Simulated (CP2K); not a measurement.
# CH6GaNSi (SMILES [CH2]1N[SiH2][GaH]1): PM6, part 2 of 2

CP2K 2026.2. The steps go on from the part before.

## (3) The distorted shape, same level

File molecule.xyz:

```xyz
10

C     -1.404660     1.306331     0.058306
N      0.559800     0.444900     0.641500
Si     0.546400    -1.239700     0.031500
Ga     0.274400     0.329800    -1.767500
H     -1.507900     0.668200     0.940900
H     -0.664000     2.152100     0.325400
H      1.331700     0.953500     0.108400
H      1.938900    -1.819000     0.288200
H     -0.444700    -2.005600     0.791900
H     -1.283500    -0.518600    -1.634400
```

File qs.inp:

```
&GLOBAL
  PROJECT qs
  RUN_TYPE ENERGY_FORCE
  PRINT_LEVEL MEDIUM
&END GLOBAL

&FORCE_EVAL
  METHOD Quickstep
  &DFT
    CHARGE 0
    MULTIPLICITY 1
    ! Quickstep
    &QS
      METHOD PM6
      EPS_DEFAULT 1.0E-10
      &SE
        &COULOMB
          CUTOFF [angstrom] 50
          RC_RANGE [angstrom] 0
        &END COULOMB
        &EXCHANGE
          CUTOFF [angstrom] 50
          RC_RANGE [angstrom] 0
        &END EXCHANGE
      &END SE
    &END QS
    ! no periodic images
    &POISSON
      PERIODIC NONE
      POISSON_SOLVER ANALYTIC
    &END POISSON
    ! SCF settings
    &SCF
      SCF_GUESS ATOMIC
      EPS_SCF 1.0E-07
      MAX_SCF 100
      ADDED_MOS 4
      &DIAGONALIZATION
        ALGORITHM STANDARD
      &END DIAGONALIZATION
      &MIXING
        METHOD DIRECT_P_MIXING
        ALPHA 0.4
      &END MIXING
    &END SCF
    ! extra output
    &PRINT
      &MOMENTS
        PERIODIC F
        REFERENCE COM
        MAX_MOMENT 1
      &END MOMENTS
      &MO ON
        ENERGIES T
        OCCUPATION_NUMBERS T
        NDIGITS 6
        &EACH
          QS_SCF 0
        &END EACH
        ADD_LAST NUMERIC
      &END MO
      &HIRSHFELD OFF
      &END HIRSHFELD
    &END PRINT
  &END DFT
  &SUBSYS
    ! vacuum box
    &CELL
      ABC [angstrom] 11.4 12.2 10.7
      PERIODIC NONE
    &END CELL
    &TOPOLOGY
      COORD_FILE_NAME molecule.xyz
      COORD_FILE_FORMAT XYZ
      &CENTER_COORDINATES
      &END CENTER_COORDINATES
    &END TOPOLOGY
  &END SUBSYS
  ! extra output
  &PRINT
    &FORCES ON
    &END FORCES
  &END PRINT
&END FORCE_EVAL
```

On the command line:

```sh
$ OMP_NUM_THREADS=1 cp2k.psmp -i qs.inp > qs.out 2>&1
```

Log:

```text
CP2K| version string:                                       CP2K version 2026.2
 CP2K| Input file name                                                    qs.inp

 GLOBAL| Basis set file name                                           BASIS_SET
 GLOBAL| Potential file name                                           POTENTIAL
 GLOBAL| Coordinate file name                                       molecule.xyz
 GLOBAL| Method name                                                        CP2K
 GLOBAL| Project name                                                         qs
 GLOBAL| Run type                                                   ENERGY_FORCE
 GLOBAL| FFT library                                                       FFTW3
 GLOBAL| Diagonalization library                                       ScaLAPACK
 GLOBAL| Global print level                                               MEDIUM
 GLOBAL| Total number of message passing processes                             1
 GLOBAL| Number of threads for this process                                    1
 GLOBAL| CPU model name                          AMD EPYC 7R43 64-Core Processor

 CELL| Volume [angstrom^3]:                                          1488.156000
 CELL| Vector a [angstrom]:      11.400     0.000     0.000   |a| =    11.400000
 CELL| Vector b [angstrom]:       0.000    12.200     0.000   |b| =    12.200000
 CELL| Vector c [angstrom]:       0.000     0.000    10.700   |c| =    10.700000
 CELL| Angle (b,c), alpha [degree]:                                    90.000000
 CELL| Angle (a,c), beta  [degree]:                                    90.000000
 CELL| Angle (a,b), gamma [degree]:                                    90.000000
 CELL| Numerically orthorhombic:                                             YES
 CELL| Periodicity                                                          NONE

 GENERATE|  Preliminary Number of Bonds generated:                             0
 GENERATE|  Achieved consistency in connectivity generation.

                                   2008 - 2015

 SEMIEMPIRICAL|                             Coulomb Integral cutoff/taper values
 SEMIEMPIRICAL| Cutoff [a.u.]                                             94.486
 SEMIEMPIRICAL| Taper  [a.u.]                                             94.486
 SEMIEMPIRICAL| Range  [a.u.]                                              0.000

 SEMIEMPIRICAL|                            Exchange Integral cutoff/taper values
 SEMIEMPIRICAL| Cutoff [a.u.]                                             94.486
 SEMIEMPIRICAL| Taper  [a.u.]                                             94.486
 SEMIEMPIRICAL| Range  [a.u.]                                              0.000

 ATOMIC KIND INFORMATION

  1. Atomic kind: C                                     Number of atoms:       1

     Orbital Basis Set                                             Carbon_STO-6G

       Number of orbital shell sets:                                           2
       Number of orbital shells:                                               2
       Number of primitive Cartesian functions:                               12
       Number of Cartesian basis functions:                                    4
       Number of spherical basis functions:                                    4
       Norm type:                                                              2

     AE Potential information for                                         Carbon
       Gaussian exponent of the core charge distribution:               3.373250
       Electronic configuration (s p d ...):                       2   2   0   0

  2. Atomic kind: N                                     Number of atoms:       1

     Orbital Basis Set                                           Nitrogen_STO-6G

       Number of orbital shell sets:                                           2
       Number of orbital shells:                                               2
       Number of primitive Cartesian functions:                               12
       Number of Cartesian basis functions:                                    4
       Number of spherical basis functions:                                    4
       Norm type:                                                              2

     AE Potential information for                                       Nitrogen
       Gaussian exponent of the core charge distribution:               3.555556
       Electronic configuration (s p d ...):                       2   3   0   0

  3. Atomic kind: Si                                    Number of atoms:       1

     Orbital Basis Set                                            Silicon_STO-6G

       Number of orbital shell sets:                                           3
       Number of orbital shells:                                               3
       Number of primitive Cartesian functions:                               18
       Number of Cartesian basis functions:                                   10
       Number of spherical basis functions:                                    9
       Norm type:                                                              2

     AE Potential information for                                        Silicon
       Gaussian exponent of the core charge distribution:               1.623245
       Electronic configuration (s p d ...):                       2   2   0   0

  4. Atomic kind: Ga                                    Number of atoms:       1

     Orbital Basis Set                                            Gallium_STO-6G

       Number of orbital shell sets:                                           2
       Number of orbital shells:                                               2
       Number of primitive Cartesian functions:                               12
       Number of Cartesian basis functions:                                    4
       Number of spherical basis functions:                                    4
       Norm type:                                                              2

     AE Potential information for                                        Gallium
       Gaussian exponent of the core charge distribution:               1.259763
       Electronic configuration (s p d ...):                       2   1   0   0

  5. Atomic kind: H                                     Number of atoms:       6

     Orbital Basis Set                                           Hydrogen_STO-6G

       Number of orbital shell sets:                                           1
       Number of orbital shells:                                               1
       Number of primitive Cartesian functions:                                6
       Number of Cartesian basis functions:                                    1
       Number of spherical basis functions:                                    1
       Norm type:                                                              2

     AE Potential information for                                       Hydrogen
       Gaussian exponent of the core charge distribution:              12.500000
       Electronic configuration (s p d ...):                       1   0   0   0

 MOLECULE KIND INFORMATION

 All atoms are their own molecule, skipping detailed information

 TOTAL NUMBERS AND MAXIMUM NUMBERS

  Total number of            - Atomic kinds:                                   5
                             - Atoms:                                         10
                             - Shell sets:                                    15
                             - Shells:                                        15
                             - Primitive Cartesian functions:                 90
                             - Cartesian basis functions:                     28
                             - Spherical basis functions:                     27

  Maximum angular momentum of the orbital basis functions:                     2

 MODULE QUICKSTEP: ATOMIC COORDINATES IN ANGSTROM

   Atom Kind Element         X             Y             Z       Z(eff)     Mass
      1    1 C     6      4.079840      7.333081      5.821606   4.0000  12.0107
      2    2 N     7      6.044300      6.471650      6.404800   5.0000  14.0067
      3    3 Si   14      6.030900      4.787050      5.794800   4.0000  28.0855
[... 6 lines of this table left out ...]
     10    5 H     1      4.201000      5.508150      4.128900   1.0000   1.0079

 SCF PARAMETERS         Density guess:                                    ATOMIC
                        --------------------------------------------------------
                        max_scf:                                             100
                        max_scf_history:                                       0
                        max_diis:                                              4
                        --------------------------------------------------------
                        eps_scf:                                        1.00E-07
                        eps_scf_history:                                0.00E+00
                        eps_diis:                                       1.00E-01
                        eps_eigval:                                     1.00E-05
                        --------------------------------------------------------
                        level_shift [a.u.]:                             0.000000
                        added MOs                                         4    0
                        --------------------------------------------------------
                        Mixing method:                           DIRECT_P_MIXING
                        --------------------------------------------------------
                        No outer SCF

 PW_GRID| Information for grid number                                          1
 PW_GRID| Cutoff [a.u.]                                                      1.0
 PW_GRID| spherical cutoff:                                                   NO
 PW_GRID|   Bounds   1             -4       4                Points:           9
 PW_GRID|   Bounds   2             -6       5                Points:          12
 PW_GRID|   Bounds   3             -4       4                Points:           9
 PW_GRID| Volume element (a.u.^3)   10.33         Volume (a.u.^3)     10042.5746
 PW_GRID| Grid span                                                    FULLSPACE

 POISSON| Solver                                                        ANALYTIC
 POISSON| Periodicity                                                       NONE

 Extrapolation method: initial_guess

 Number of electrons:                                                         22
 Number of occupied orbitals:                                                 11
 Number of molecular orbitals:                                                15

 Number of orbital functions:                                                 27
 Number of independent orbital functions:                                     27

 SCF WAVEFUNCTION OPTIMIZATION

  Step     Update method      Time    Convergence         Total energy    Change
  ------------------------------------------------------------------------------
     1 P_Mix/Diag. 0.40E+00    0.0     1.09296649       -13.4456841169 -1.34E+01
     2 P_Mix/Diag. 0.40E+00    0.0     0.65369392       -15.1433680127 -1.70E+00
     3 P_Mix/Diag. 0.40E+00    0.0     0.38767459       -16.4028583739 -1.26E+00
     4 P_Mix/Diag. 0.40E+00    0.0     0.22835508       -17.2499590869 -8.47E-01
     5 P_Mix/Diag. 0.40E+00    0.0     0.13317923       -17.7935279152 -5.44E-01
     6 P_Mix/Diag. 0.40E+00    0.0     0.07641116       -18.1338472644 -3.40E-01
     7 DIIS/Diag.  0.46E-02    0.0     0.16958935       -18.3441237519 -2.10E-01
     8 P_Mix/Diag. 0.40E+00    0.0     0.01028892       -18.6803981842 -3.36E-01
     9 DIIS/Diag.  0.79E-03    0.0     0.01483949       -18.6804698776 -7.17E-05
    10 DIIS/Diag.  0.17E-02    0.0     0.01205899       -18.6807495753 -2.80E-04
    11 DIIS/Diag.  0.21E-02    0.0     0.00369618       -18.6805718356  1.78E-04
    12 DIIS/Diag.  0.20E-02    0.0     0.00045256       -18.6806349941 -6.32E-05
    13 DIIS/Diag.  0.20E-02    0.0     0.03222365       -18.6806279474  7.05E-06
    14 DIIS/Diag.  0.44E-03    0.0     0.00579998       -18.6809269358 -2.99E-04
    15 DIIS/Diag.  0.15E-03    0.0     0.00097502       -18.6809378251 -1.09E-05
    16 DIIS/Diag.  0.64E-04    0.0     0.00039384       -18.6809388339 -1.01E-06
    17 DIIS/Diag.  0.30E-04    0.0     0.00022288       -18.6809390552 -2.21E-07
    18 DIIS/Diag.  0.11E-04    0.0     0.00008710       -18.6809391135 -5.83E-08
    19 DIIS/Diag.  0.76E-05    0.0     0.00003323       -18.6809391215 -8.00E-09
    20 DIIS/Diag.  0.61E-05    0.0     0.00004289       -18.6809391230 -1.51E-09
    21 DIIS/Diag.  0.38E-05    0.0     0.00003110       -18.6809391239 -9.63E-10
    22 DIIS/Diag.  0.19E-05    0.0     0.00001806       -18.6809391243 -3.92E-10
    23 DIIS/Diag.  0.78E-06    0.0     0.00000824       -18.6809391244 -1.07E-10
    24 DIIS/Diag.  0.25E-06    0.0     0.00000201       -18.6809391245 -2.00E-11
    25 DIIS/Diag.  0.11E-06    0.0     0.00000104       -18.6809391245 -2.26E-12
    26 DIIS/Diag.  0.99E-07    0.0     0.00000045       -18.6809391245 -2.77E-13
    27 DIIS/Diag.  0.66E-07    0.0     0.00000106       -18.6809391245 -2.77E-13
    28 DIIS/Diag.  0.89E-07    0.0     0.00000050       -18.6809391245  8.17E-14
    29 DIIS/Diag.  0.57E-07    0.0     0.00000019       -18.6809391245 -1.95E-13
    30 DIIS/Diag.  0.45E-07    0.0     0.00000008       -18.6809391245 -8.88E-14

  *** SCF run converged in    30 steps ***

  Core-core repulsion energy [eV]:                           1103.65643733710544
  Core Hamiltonian energy [eV]:                              -789.67724960839871
  Two-electron integral energy [eV]:                        -1644.62678609107206
  Electronic energy [eV]:                                   -1611.99064265393463

  Total energy [eV]:                                         -508.33420531682918

  Atomic reference energy [eV]:                               516.65267793625617
  Heat of formation [kcal/mol]:                               191.82855092717745

 MO| EIGENVALUES AND OCCUPATION NUMBERS
 MO|
 MO|  Index      Eigenvalue [a.u.]        Eigenvalue [eV]             Occupation
 MO|      1              -1.037969             -28.244571               2.000000
 MO|      2              -0.780275             -21.232360               2.000000
 MO|      3              -0.660978             -17.986139               2.000000
[... 11 lines of this table left out ...]
 MO|     15               0.003610               0.098241               0.000000
 MO| Sum:                                                              22.000000
 MO| E(Fermi):           -0.304287 a.u.         -8.280071 eV
 MO| Band gap:            0.225117 a.u.          6.125735 eV

 POPULATION ANALYSIS

  # Atom   Element   Kind        Atomic population                    Net charge
       1      C         1                 4.124346                     -0.124346
       2      N         2                 5.689446                     -0.689446
       3      Si        3                 3.417018                      0.582982
[... 6 lines of this table left out ...]
      10      H         5                 0.967435                      0.032565
 # Total charge                          22.000000                      0.000000

 SE_DIPOLE| Dipole type                                             non-periodic
 SE_DIPOLE| Moment [a.u.]           0.16867638       1.43318334      -0.22231094
 SE_DIPOLE| Moment [Debye]          0.42873255       3.64278835      -0.56505800
 SE_DIPOLE| Derivative [a.u.]       0.00000000       0.00000000       0.00000000

 ENERGY| Total FORCE_EVAL ( QS ) energy [hartree]            -18.680939124466942

 FORCES| Atomic forces [hartree/bohr]
 FORCES|   Atom     x               y               z               |f|
 FORCES|      1  1.00310299E-01 -9.17119544E-03  1.09460535E-02   1.01321681E-01
 FORCES|      2  1.66137437E-03 -4.89465826E-02 -6.86810397E-02   8.43540949E-02
 FORCES|      3  7.28525777E-03  7.59055979E-02  8.24436377E-03   7.66987894E-02
[... 7 lines of this table left out ...]
 FORCES| Sum     2.08166817E-17  1.94289029E-16  7.14706072E-16
 FORCES| Total atomic force                                       7.40936118E-16

 MEMORY| Estimated peak process memory [MiB]                                 188

 -------------------------------------------------------------------------------
 ----                             MULTIGRID INFO                            ----
 -------------------------------------------------------------------------------
 total grid count     :          3660              cutoff [a.u.]            1.00

 -------------------------------------------------------------------------------
 -                                                                             -
 -                                T I M I N G                                  -
 -                                                                             -
 -------------------------------------------------------------------------------
 SUBROUTINE                       CALLS  ASD         SELF TIME        TOTAL TIME
                                MAXIMUM       AVERAGE  MAXIMUM  AVERAGE  MAXIMUM
 CP2K                                 1  1.0    0.007    0.007    0.126    0.126
 qs_forces                            1  2.0    0.000    0.000    0.105    0.105
 qs_energies                          1  3.0    0.000    0.000    0.101    0.101
 scf_env_do_scf                       1  4.0    0.000    0.000    0.097    0.097
 scf_env_do_scf_inner_loop           30  5.0    0.002    0.002    0.097    0.097
 qs_scf_new_mos                      30  6.0    0.000    0.000    0.071    0.071
 calculate_dm_sparse                 30  7.0    0.000    0.000    0.041    0.041
 cp_dbcsr_plus_fm_fm_t               30  8.0    0.000    0.000    0.040    0.040
 dbcsr_multiply_generic              30  9.0    0.001    0.001    0.031    0.031
 rebuild_ks_matrix                   31  6.9    0.000    0.000    0.023    0.023
 build_se_fock_matrix                31  7.9    0.000    0.000    0.023    0.023
 qs_ks_update_qs_env                 30  6.0    0.000    0.000    0.021    0.021
 make_m2s                            60 10.0    0.001    0.001    0.018    0.018
 build_fock_matrix_coulomb           31  8.9    0.005    0.005    0.016    0.016
 eigensolver_simple                  30  7.0    0.002    0.002    0.012    0.012
 -------------------------------------------------------------------------------

 -------------------------------------------------------------------------------
```

Run time: 1.3 s. Hardware: 1 thread of AMD EPYC 7R43 (Zen 3), shared host; peak memory 0.18 GiB.

## (4) What came out

The summary covers parts 1 to 2.

Level: PM6.

| quantity | value |
| --- | --- |
| first shape: total energy | -18.84191 Eh |
| first shape: dipole moment | 3.68 D |
| first shape: HOMO energy | -7.71 eV |
| first shape: LUMO energy | -1.44 eV |
| first shape: HOMO–LUMO gap | 6.28 eV |
| first shape: heat of formation at this unrelaxed shape | 90.8 kcal/mol |
| first shape: largest force on an atom | 4.488 eV/Å |
| distorted shape: total energy | -18.68094 Eh |
| distorted shape: dipole moment | 3.71 D |
| distorted shape: HOMO energy | -8.28 eV |
| distorted shape: LUMO energy | -2.15 eV |
| distorted shape: HOMO–LUMO gap | 6.13 eV |
| distorted shape: heat of formation at this unrelaxed shape | 191.8 kcal/mol |
| distorted shape: largest force on an atom | 5.210 eV/Å |
| energy change with the atoms displaced | 4.380 eV |

With the atoms displaced the energy rises by 4.38 eV (423 kJ/mol). The first shape isn't relaxed at this level, so the change isn't measured from a minimum. The largest force (first shape) is 4.49 eV/Å: the shape isn't a stationary point for this species at this level.
